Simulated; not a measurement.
**Pu⁸²⁺ in [Ne] 3s1 4s1: an all-electron calculation**

One table from this session's results is given with a row withheld; the runs are named, their logs left out.

Program: a radial shooting solver on a logarithmic mesh, Libxc functionals. Level of theory: scalar-relativistic Kohn-Sham, BLYP, spin-polarised, spherical densities, point nucleus; open shells are filled with parallel spins first. These are calculated values, not measurements, unless marked.

## The atom as given

```
element       : plutonium (Z = 94)
charge        : +82
electrons     : 12
configuration : [Ne] 3s1 4s1
```

The outer shells:

Pu⁸²⁺
```
[Ne] core
3s [↑ ]
4s [↑ ]
```

The first run:

The run's settings:

```text
Z 94
configuration [Ne] 3s1 4s1 3p0 3d0 5s0 4f0
relativity scalar-relativistic
functional b88,lyp
spin polarised
nucleus point
c 137.035999084
```

Run with:

```console
> python run_ks.py task.json out
```

All runs below come from this command, one after another.

Among the steps run: Self-consistent calculation.

One of the session's tables, all rows but one given; the rest of the session is left out.

It belongs to the step «Radial structure». Radial moments (bohr):

| level | <r> | outermost maximum (interpolated) | 90 % within | nodes |
| --- | --- | --- | --- | --- |
| 1s up | 0.01319 | 0.00779 | 0.0245 | 0 |
| 1s down | 0.01319 | 0.00779 | 0.0245 | 0 |
| 2s up | 0.05476 | 0.0464 | 0.0855 | 1 |
| 2s down | 0.05475 | 0.0464 | 0.0854 | 1 |
| 2p up | 0.05115 | 0.0398 | 0.0835 | 0 |
| 2p down | 0.05113 | 0.0398 | 0.0834 | 0 |
| 3s up | 0.1327 | 0.126 | 0.194 | 2 |
| 3s down | 0.1327 | 0.126 | 0.194 | 2 |
| 3p up | 0.1342 | 0.127 | 0.199 | 1 |
| 3p down | ? | ? | ? | ? |
| 3d up | 0.1193 | 0.101 | 0.181 | 0 |
| 3d down | 0.1192 | 0.101 | 0.181 | 0 |
| 4s up | 0.2471 | 0.250 | 0.349 | 3 |
| 4f up | 0.2119 | 0.188 | 0.307 | 0 |
| 5s up | 0.3980 | 0.420 | 0.551 | 4 |

**Question.** Estimate the row for 3p down.

**Answer.** <r>: 0.1341; outermost maximum (interpolated): 0.127; 90 % within: 0.199; nodes: 1. In the column «<r>» it lies between 3s down (0.1327) and 3p up (0.1342).

Cost: the run behind this took 0.18 s (wall time) on one thread (processor not recorded).
